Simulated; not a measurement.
Debugging a ladder of methods at one geometry of CH4FSSi, SMILES C[Si](F)S (Python API).

`methods.py`
```python
"""One geometry of CH4FSSi, method by method."""

import dft as az

BASIS = "cc-pVDZ"

geometry_ang = [
    ("C", [-0.1739, 1.0599, -0.0078]),
    ("Si", [0.8876, -0.3207, -0.3954]),
    ("F", [1.6076, -0.7318, 0.9481]),
    ("S", [-0.2347, -1.9801, -1.002]),
    ("H", [-0.7883, 1.4043, -0.9212]),
    ("H", [0.3511, 1.988, 0.3201]),
    ("H", [-0.9135, 0.8563, 0.7716]),
    ("H", [-0.6439, -2.3331, 0.2309]),
]
geometry = az.Crystal.molecule()
for symbol, xyz in geometry_ang:
    geometry = geometry.atom(symbol, xyz)

model = (
    geometry.calculation()
    .basis(gaussian=BASIS)
    .spin("collinear", total=1)
)

methods = ["mp2", "ccsd", "ccsd_t"]
reports = [model.correlation(m).run(threads=1, backend="cpu").report for m in methods]
print(f"Hartree-Fock reference {reports[0]['reference_energy_ev'] / 27.211386246:.6f} Ha")
best = reports[-1]["free_energy_ev"] - reports[-1]["reference_energy_ev"]
for method, each in zip(methods, reports):
    gained = each["free_energy_ev"] - each["reference_energy_ev"]
    print(f"{method:8s} total {each['energy_ev'] / 27.211386246:.6f} Ha  correlation {gained:9.4f} eV  ({100 * gained / best:.1f} % of the last)")
```

```console
$ python methods.py
Hartree-Fock reference -826.151250 Ha
Traceback (most recent call last):
  File "methods.py", line 33, in <module>
    print(f"{method:8s} total {each['energy_ev'] / 27.211386246:.6f} Ha  correlation {gained:9.4f} eV  ({100 * gained / best:.1f} % of the last)")
                               ~~~~^^^^^^^^^^^^^
KeyError: 'energy_ev'
$ echo $?
1
```

Find the fault and give the corrected script.

The fault: the report has no such key (the free energy stands under free_energy_ev). Mended:

```diff
--- before
+++ after
@@ -32,3 +32,3 @@
     gained = each["free_energy_ev"] - each["reference_energy_ev"]
-    print(f"{method:8s} total {each['energy_ev'] / 27.211386246:.6f} Ha  correlation {gained:9.4f} eV  ({100 * gained / best:.1f} % of the last)")
+    print(f"{method:8s} total {each['free_energy_ev'] / 27.211386246:.6f} Ha  correlation {gained:9.4f} eV  ({100 * gained / best:.1f} % of the last)")
```

With that change:

```console
$ python methods.py
Hartree-Fock reference -826.151250 Ha
mp2      total -826.692587 Ha  correlation  -14.7305 eV  (90.7 % of the last)
ccsd     total -826.734174 Ha  correlation  -15.8622 eV  (97.7 % of the last)
ccsd_t   total -826.748081 Ha  correlation  -16.2406 eV  (100.0 % of the last)
```

Caveats:
- Total energies depend on the basis set; only differences at equal settings carry meaning.
- The geometry is a force-field or estimated start, not a minimum of this method, and the basis set is short of its limit. A lower total doesn't mark the better method: functionals have no common bound, and MP2 and coupled cluster aren't variational.
- The species is open-shell (spin multiplicity 2).
- Inner cores stay frozen, so this is valence correlation.
- For Al to Cl the sets with a tight d function, cc-pV(X+d)Z, are usual.
- Hardware and time: 22 s on 1 thread of Intel(R) Xeon(R) 6975P-C (Granite Rapids) (shared host), peak memory 0.55 GiB.

(Lines on the test bed's own set-up are left out of the output.)
